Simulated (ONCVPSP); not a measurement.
# Pseudopotential generation for copper: ONCV, LDA (Perdew-Wang 92)

Do these settings give a usable potential? It is generated, then checked for transferability, scattering, ghosts and hardness.

Method: ONCVPSP 4.0.1.1 (patched build), LDA (Perdew-Wang 92), scalar-relativistic.

## 1. The atom and the settings

Typed settings, in words:

```json
{
  "element": "copper (Cu, Z = 29)",
  "type": "optimised norm-conserving Vanderbilt (ONCV)",
  "frozen core": "[Ne]",
  "valence charge": "19",
  "reference configuration": "3s2 3p6 3d10 4s0.5 4p0.5",
  "partial waves": "3s+4s: rc 1.40 bohr, ncon 5, nbas 9, qcut 7.7 1/bohr, 2 projectors; 3p+4p: rc 1.30 bohr, ncon 4, nbas 7, qcut 11.6 1/bohr, 2 projectors; 3d: rc 1.25 bohr, ncon 4, nbas 8, qcut 10.8 1/bohr, 2 projectors, debl 3.9 Ha",
  "local potential": "polynomial inside 0.95 bohr (lpopt 5, dvloc0 0 Ha)",
  "core correction": "Teter function, fcfact 2, rcfact 1.15"
}
```

The nodes and maxima of the atom's own shells, from an earlier all-electron run, set the scale for the radii.

All-electron outer shells of the reference configuration (LDA (PZ), scalar-relativistic, ld1.x):

```json
{"shell": "2s", "level (eV)": "-1061.45", "outermost node (bohr)": "0.07", "outermost maximum (bohr)": "0.20"}
{"shell": "2p", "level (eV)": "-917.49", "outermost node (bohr)": "–", "outermost maximum (bohr)": "0.16"}
{"shell": "3s", "level (eV)": "-115.27", "outermost node (bohr)": "0.29", "outermost maximum (bohr)": "0.61"}
{"shell": "3p", "level (eV)": "-73.16", "outermost node (bohr)": "0.26", "outermost maximum (bohr)": "0.62"}
{"shell": "3d", "level (eV)": "-6.44", "outermost node (bohr)": "–", "outermost maximum (bohr)": "0.60"}
{"shell": "4s", "level (eV)": "-5.66", "outermost node (bohr)": "0.89", "outermost maximum (bohr)": "2.21"}
{"shell": "4p", "level (eV)": "-1.41", "outermost node (bohr)": "0.97", "outermost maximum (bohr)": "3.39"}
```

## 2. Generating the potential

Cu.dat

```
# ATOM AND REFERENCE CONFIGURATION
# atsym  z   nc   nv     iexc    psfile
  Cu 29.00    3    5  -001012      upf
#
#   n    l    f
    1    0    2.00
    2    0    2.00
    2    1    6.00
    3    0    2.00
    3    1    6.00
    3    2   10.00
    4    0    0.50
    4    1    0.50
#
# PSEUDOPOTENTIAL AND OPTIMIZATION
# lmax
    2
#
#   l,   rc,      ep,       ncon, nbas, qcut
    0    1.40    0.00    5    9    7.70
    1    1.30    0.00    4    7   11.60
    2    1.25    0.00    4    8   10.80
#
# LOCAL POTENTIAL
# lloc, lpopt,  rc(5),   dvloc0
    4    5    0.95    0.00
#
# VANDERBILT-KLEINMAN-BYLANDER PROJECTORs
# l, nproj, debl
    0    2    3.00
    1    2    3.60
    2    2    3.90
#
# MODEL CORE CHARGE
# icmod, fcfact, rcfact
    3    2.00    1.15
#
# LOG DERIVATIVE ANALYSIS
# epsh1, epsh2, depsh
   -6.00    5.00    0.04
#
# OUTPUT GRID
# rlmax, drl
    6.00    0.01
#
# TEST CONFIGURATIONS
# ncnf
    4
# nvcnf
#   n    l    f
    5
    3    0    2.00
    3    1    6.00
    3    2   10.00
    4    0    1.00
    4    1    0.00
#
    5
    3    0    2.00
    3    1    6.00
    3    2   10.00
    4    0    0.00
    4    1    0.00
#
    5
    3    0    2.00
    3    1    6.00
    3    2    9.00
    4    0    0.00
    4    1    0.00
#
    5
    3    0    2.00
    3    1    6.00
    3    2    9.00
    4    0    2.00
    4    1    0.00
#
```

The run is started by

```sh
oncvpsp.x < Cu.dat > Cu.out
```

Output in Cu.out (without the consistency checks and plot data):

```text
ONCVPSP  (Optimized Norm-Conservinng Vanderbilt PSeudopotential)
scalar-relativistic version 4.0.1.1, modified

#   n    l    f        energy (Ha)
    1    0    2.00    -3.2466118E+02
    2    0    2.00    -3.9007203E+01
    2    1    6.00    -3.3716718E+01
    3    0    2.00    -4.2362965E+00
    3    1    6.00    -2.6887553E+00
    3    2   10.00    -2.3677015E-01
    4    0    0.50    -2.0797491E-01
    4    1    0.50    -5.1670966E-02

Reference configufation results
  iterations    36
  all-electron total energy (Ha)   -1.65218724D+03

Begin loop to  construct optimized pseudo wave functions
and semi-local pseudopoentials for all angular momenta

Calculating optimized projector #   1

 for l=   0

    Fraction of norm inside rc  0.980655
    Optimizing pswf for qcut=   7.71 a_B^-1,  ecut=  29.71 Ha
    Residual kinetic energy error=  4.66D-05 Ha

    Energy error per electron        Cutoff
         Ha          eV             Ha
         0.01000     0.27211       12.62
         0.00100     0.02721       15.97
         0.00010     0.00272       24.81
         0.00001     0.00027      101.68

Calculating optimized projector #   2

 for l=   0

    Fraction of norm inside rc  0.061781
    Optimizing pswf for qcut=   7.71 a_B^-1,  ecut=  29.71 Ha
    Residual kinetic energy error=  4.94D-05 Ha

    Energy error per electron        Cutoff
         Ha          eV             Ha
         0.01000     0.27211        8.80
         0.00100     0.02721       12.68
         0.00010     0.00272       26.30
         0.00001     0.00027       78.13

Calculating optimized projector #   1

 for l=   1

    Fraction of norm inside rc  0.943530
    Optimizing pswf for qcut=  11.59 a_B^-1,  ecut=  67.14 Ha
    Residual kinetic energy error=  1.15D-07 Ha

    Energy error per electron        Cutoff
         Ha          eV             Ha
         0.01000     0.27211       34.91
         0.00100     0.02721       43.93
         0.00010     0.00272       51.30
         0.00001     0.00027       57.55

Calculating optimized projector #   2

 for l=   1

    Fraction of norm inside rc  0.011124
    Optimizing pswf for qcut=  11.59 a_B^-1,  ecut=  67.14 Ha
    Residual kinetic energy error=  5.51D-09 Ha

    Energy error per electron        Cutoff
         Ha          eV             Ha
         0.01000     0.27211       17.96
         0.00100     0.02721       29.34
         0.00010     0.00272       39.57
         0.00001     0.00027       48.30

   Wellstate for l =  2  n =  5
     eigenvalue =   3.6632
     asymptotic potential =   4.1632
     half-point radius =  2.5645

Calculating optimized projector #   1

 for l=   2

    Fraction of norm inside rc  0.729976
    Optimizing pswf for qcut=  10.81 a_B^-1,  ecut=  58.45 Ha
    Residual kinetic energy error=  2.70D-04 Ha

    Energy error per electron        Cutoff
         Ha          eV             Ha
         0.01000     0.27211       46.52
         0.00100     0.02721       53.97
         0.00010     0.00272       99.39
         0.00001     0.00027      170.99

Calculating optimized projector #   2

 for l=   2

    Fraction of norm inside rc  0.101214
    Optimizing pswf for qcut=  10.81 a_B^-1,  ecut=  58.45 Ha
    Residual kinetic energy error=  1.21D-03 Ha

    Energy error per electron        Cutoff
         Ha          eV             Ha
         0.01000     0.27211       49.38
         0.00100     0.02721       59.68
         0.00010     0.00272      166.90
         0.00001     0.00027      199.94

Construct Vanderbilt / Kleinmman-Bylander projectors

B matrix Hermiticity error, ll=   0
   1   2    4.3535E-04

  Orthonormal projector coefficients  9.3309E+00  1.7013E+00

B matrix Hermiticity error, ll=   1
   1   2    1.4386E-04

  Orthonormal projector coefficients  2.3292E+00 -5.5175E-01

B matrix Hermiticity error, ll=   2
   1   2   -4.2285E-04

  Orthonormal projector coefficients -9.6466E+00 -3.5419E+00

Model core correction analysis
  based on d2Exc/dn_idn_j

d2excae - all-electron derivatives

   -4.107071D-02   -3.843985D-02   -2.753030D-02   -1.892797D-03
   -5.317874D-04
   -3.843996D-02   -3.694586D-02   -2.704889D-02   -2.329942D-03
   -6.381323D-04
   -2.753056D-02   -2.704906D-02   -2.429745D-02   -7.841538D-03
   -3.077516D-03
   -1.892788D-03   -2.329860D-03   -7.838178D-03   -3.451587D-02
   -2.528189D-02
   -5.317941D-04   -6.381321D-04   -3.075103D-03   -2.524537D-02
   -3.667265D-02

d2excps - pseudofunction derivatives with no core correction

   -5.315926D-02   -4.249368D-02   -2.840947D-02   -2.696308D-03
   -6.618966D-04
   -4.249459D-02   -3.994202D-02   -2.962580D-02   -2.555158D-03
   -7.066397D-04
   -2.840981D-02   -2.962597D-02   -2.622413D-02   -7.767634D-03
   -3.091484D-03
   -2.696541D-03   -2.555087D-03   -7.764273D-03   -3.456355D-02
   -2.528850D-02
   -6.619255D-04   -7.066427D-04   -3.089071D-03   -2.525198D-02
   -3.667499D-02

rms 2nd derivative error    2.884252E-03

rmatch, rhocmatch    0.3606   66.3644

Teter function model core charge with specified parameters

d2excps - pseudofunction derivatives with core correction

   -4.637953D-02   -4.032556D-02   -2.791450D-02   -2.317147D-03
   -6.192076D-04
   -4.032575D-02   -3.897502D-02   -2.935225D-02   -2.437906D-03
   -6.880005D-04
   -2.791470D-02   -2.935241D-02   -2.613194D-02   -7.741794D-03
   -3.086334D-03
   -2.317166D-03   -2.437827D-03   -7.738433D-03   -3.454227D-02
   -2.528618D-02
   -6.192196D-04   -6.880022D-04   -3.083921D-03   -2.524966D-02
   -3.667463D-02

rms 2nd derivative error    1.471179E-03

Pseudoatom total energy -193.090681

Diagnostic tests using Vanderbilt-Kleinman-Bylander pseudopotentials
  1 or more projectors used as specified by nproj input data

   l    rcore       rmatch      e in        delta e   norm test  slope test

   0   1.4020244   1.4445929  -4.2362965   0.0000073   1.0002410   1.0002108
   0   1.4020244   1.4445929  -0.2079749   0.0000029   1.0000290   1.0000214

   1   1.3049077   1.3445275  -2.6887553   0.0000199   1.0001888   1.0001936
   1   1.3049077   1.3445275  -0.0516710   0.0000025   1.0000685   1.0000545

   2   1.2513936   1.2893886  -0.2367701  -0.0000044   1.0001171   1.0001230
   2   1.2513936   1.2893886   3.6632299   0.0001180   1.0002290   1.0002290

 Testing for bound ghosts
   n   l    E NL Schr. Eq   E Basis Diag.   E Cutoff

   1   0       -4.236289       -4.236289    178.73
   2   0       -0.207972       -0.115601    178.73

   2   1       -2.688735       -2.688730    131.54
   3   1       -0.051668        0.228217    131.54

   3   2       -0.236775       -0.229411    219.98

 Testing for highly-localized positive-energy ghosts
       l    <radius>/rc     E Basis Diag.   E Cutoff

Test configuration 0

   n   l     f        eae           eps        diff
   1   0  2.0000 -324.66117677
   2   0  2.0000  -39.00720299
   2   1  6.0000  -33.71671842
   3   0  2.0000   -4.23629649   -4.23628915    7.34D-06
   3   1  6.0000   -2.68875534   -2.68873545    1.99D-05
   3   2 10.0000   -0.23677015   -0.23677456   -4.41D-06
   4   0  0.5000   -0.20797491   -0.20797197    2.94D-06
   4   1  0.5000   -0.05167097   -0.05166849    2.47D-06

    Total energies and differences
      AE_ref= -1.65218724D+03  AE_tst= -1.65218724D+03  dif=  0.00D+00
      PS_ref= -1.93090681D+02  PS_tst= -1.93090681D+02  dif=  1.17D-11
      PSP excitation error= -1.17D-11

Test configuration 1

   n   l     f        eae           eps        diff
   1   0  2.0000 -324.61996195
   2   0  2.0000  -38.96871653
   2   1  6.0000  -33.67802090
   3   0  2.0000   -4.19494765   -4.19489346    5.42D-05
   3   1  6.0000   -2.64713068   -2.64720734   -7.67D-05
   3   2 10.0000   -0.19566612   -0.19563649    2.96D-05
   4   0  1.0000   -0.17853985   -0.17858586   -4.60D-05

    Total energies and differences
      AE_ref= -1.65218724D+03  AE_tst= -1.65226354D+03  dif= -7.63D-02
      PS_ref= -1.93090681D+02  PS_tst= -1.93166966D+02  dif= -7.63D-02
      PSP excitation error= -7.35D-06

Test configuration 2

   n   l     f        eae           eps        diff
   1   0  2.0000 -324.93950587
   2   0  2.0000  -39.27851046
   2   1  6.0000  -33.98869132
   3   0  2.0000   -4.51415194   -4.51395921    1.93D-04
   3   1  6.0000   -2.96742625   -2.96706490    3.61D-04
   3   2 10.0000   -0.51474213   -0.51484148   -9.94D-05

    Total energies and differences
      AE_ref= -1.65218724D+03  AE_tst= -1.65195377D+03  dif=  2.33D-01
      PS_ref= -1.93090681D+02  PS_tst= -1.92857278D+02  dif=  2.33D-01
      PSP excitation error=  6.77D-05

Test configuration 3

psatom: WARNING lschvkbb convergence error n,l,iter=   3   1   4
ea(ii),et,emin,emax -5.627214E-02 -6.189936E-02 -6.189936E-02 -6.189936E-02
run_config: WARNING for fully non-local PS atom, stg. 1
 WARNING no output for configuration 4

Test configuration 4

   n   l     f        eae           eps        diff
   1   0  2.0000 -324.81129017
   2   0  2.0000  -39.18129372
   2   1  6.0000  -33.88838731
   3   0  2.0000   -4.38840659   -4.38752109    8.86D-04
   3   1  6.0000   -2.83605726   -2.83601142    4.58D-05
   3   2  9.0000   -0.35991576   -0.35865246    1.26D-03
   4   0  2.0000   -0.22200894   -0.22226602   -2.57D-04

    Total energies and differences
      AE_ref= -1.65218724D+03  AE_tst= -1.65218958D+03  dif= -2.34D-03
      PS_ref= -1.93090681D+02  PS_tst= -1.93093690D+02  dif= -3.01D-03
      PSP excitation error=  6.71D-04
```

Run time: 5.6 s. Hardware: 1 thread of Neoverse-N1, shared host.

Partial waves on a coarse radial grid (AE all-electron, PS pseudo):

```csv
r (bohr),3d AE,3d PS,3s AE,3s PS
0.070,0.0458,0.0055,-0.0305,0.2288
0.140,0.2071,0.0416,-0.6705,0.4479
0.210,0.4171,0.1293,-0.5624,0.6483
0.280,0.6143,0.2737,-0.0667,0.8228
0.350,0.7700,0.4614,0.4729,0.9659
0.420,0.8772,0.6656,0.8968,1.0731
0.490,0.9405,0.8539,1.1654,1.1426
0.560,0.9685,0.9987,1.2949,1.1746
0.630,0.9703,1.0836,1.3187,1.1713
0.700,0.9541,1.1062,1.2716,1.1373
0.770,0.9261,1.0762,1.1820,1.0786
0.840,0.8908,1.0105,1.0703,1.0009
0.910,0.8516,0.9295,0.9509,0.9105
0.980,0.8106,0.8504,0.8328,0.8128
1.050,0.7692,0.7838,0.7214,0.7133
1.120,0.7286,0.7315,0.6194,0.6170
1.190,0.6891,0.6892,0.5283,0.5277
1.260,0.6512,0.6511,0.4480,0.4479
1.330,0.6151,0.6150,0.3781,0.3781
1.400,0.5808,0.5807,0.3180,0.3180
1.470,0.5484,0.5484,0.2666,0.2665
1.540,0.5179,0.5178,0.2229,0.2228
1.610,0.4891,0.4890,0.1858,0.1858
1.680,0.4620,0.4619,0.1547,0.1547
1.750,0.4365,0.4365,0.1285,0.1285
1.820,0.4126,0.4125,0.1067,0.1066
```

Densities times 4π (e/bohr³); a dash where the program caps the true core:

```csv
r (bohr),pseudo valence,true core,model core
0.070,24.09,–,121.3
0.210,39.89,–,57.74
0.350,62.77,79.69,11.5
0.490,72.27,6.678,0.6098
0.630,59.22,0.5173,0.0002347
0.770,36.71,0.03946,0.0006123
0.910,19.2,0.003047,0.0001261
1.050,9.75,0.0002386,1.332e-06
1.190,5.305,1.899e-05,4.073e-06
1.330,3.063,1.563e-06,0
1.470,1.853,1e-07,0
1.610,1.172,0,0
1.750,0.7748,0,0
```

## 3. The configuration tests of the same run

1 test gave no usable energy difference (3s2 3p6 3d9 4s0 4p0).

The tests as a table, with energies relative to 3s2 3p6 3d10 4s0.5 4p0.5.

```csv
valence configuration,charge,ΔE all-electron (eV),error AE − PS (meV)
3s2 3p6 3d10 4s1 4p0,0,-2.076,-0.2
3s2 3p6 3d10 4s0 4p0,+1,6.353,+1.8
3s2 3p6 3d9 4s2 4p0,0,-0.064,+18
```

## 4. Does it scatter like the atom?

Taken from the files of the generation run. The phase is arctan(r·R′/R) of the radial function R, unwrapped, with energies in Ha. A pole is an energy at which the radial function vanishes at the test radius. The pseudo phase is shifted by a multiple of π to meet the all-electron one at the reference energy. Levels narrower than the energy grid can be missing from the poles. The last column is the largest difference on the grid between −0.5 and +0.5 Ha.

| channel | radius (bohr) | reference (Ha) | poles AE | poles PS | window around the reference with phases within 0.05 rad (Ha) | largest difference near zero (rad) |
| --- | --- | --- | --- | --- | --- | --- |
| s | 1.42 | -0.21 | -3.99 | -3.99 | the whole range | 0.000 |
| p | 1.32 | -0.05 | -2.16 | -2.16 | the whole range | 0.000 |
| d | 1.27 | -0.24 | 0.70 | 0.70 | the whole range | 0.000 |

Phases (rad) along the scan:

```csv
E (Ha),s AE,s PS,d AE,d PS
-5.96,1.207,1.207,1.277,1.277
-5.40,1.112,1.111,1.257,1.258
-4.84,0.750,0.750,1.233,1.233
-4.28,-1.288,-1.288,1.202,1.202
-3.72,-1.679,-1.679,1.162,1.162
-3.16,-1.794,-1.794,1.106,1.106
-2.60,-1.872,-1.872,1.021,1.021
-2.04,-1.948,-1.949,0.875,0.876
-1.48,-2.042,-2.042,0.572,0.572
-0.92,-2.175,-2.175,-0.147,-0.147
-0.36,-2.387,-2.387,-0.995,-0.995
0.20,-2.750,-2.750,-1.391,-1.391
0.76,-3.293,-3.293,-1.587,-1.587
1.32,-3.803,-3.803,-1.720,-1.720
1.88,-4.120,-4.121,-1.841,-1.841
2.44,-4.304,-4.306,-1.980,-1.980
3.00,-4.419,-4.421,-2.176,-2.176
3.56,-4.497,-4.499,-2.502,-2.501
4.12,-4.553,-4.556,-3.042,-3.042
4.68,-4.597,-4.599,-3.638,-3.636
```

## 5. Convergence and ghost test

From the same output: the cutoffs (Ha) at which the residual kinetic energy of the hardest occupied pseudo-wave falls to 1 and 0.1 mHa per electron are 54 Ha and 99 Ha.

The program's own ghost test: no bound ghost flagged; no localised positive-energy state flagged.

Cutoff (Ha) at which the first wave of each channel reaches a given error (Ha per electron):

```csv
error,s,p,d
1.0e-02,12.6,34.9,46.5
3.2e-03,14.3,39.6,50.5
1.0e-03,16.0,43.9,54.0
3.2e-04,17.6,47.9,58.6
1.0e-04,24.8,51.3,99.4
3.2e-05,43.2,54.7,147.0
1.0e-05,101.7,57.6,171.0
```

## 6. Results

| quantity | value |
| --- | --- |
| cutoffs for 1 and 0.1 mHa per electron, occupied waves | 54 Ha and 99 Ha |
| bound ghosts | none found |
| GHOST(+) flags | none at low energy |
| largest test error (AE − PS) | +18 meV, for 3s2 3p6 3d9 4s2 4p0 (1 test unsolved) |
| largest phase difference near zero energy, channels read | 0.000 rad |
| rms error of d²Exc/dn², without and with the model core | 2.88 and 1.47 mHa |

What this shows: The worst unpolarised test, 3s2 3p6 3d9 4s2 4p0, is off by 18 meV on 0.1 eV; by total energies transferability rates as good where solved. Of the tests 1 gave no usable energy difference, which is a warning in itself. By its cutoff, 54 Ha for the looser tolerance, it is hard. At the looser tolerance the 3d wave is the slowest; 3p needs 44 Ha. No bound ghost shows below the valence levels. Near zero energy the phases of the channels with partial waves agree within 0.001 rad. These are tests on the free atom; a crystal test is still owed.
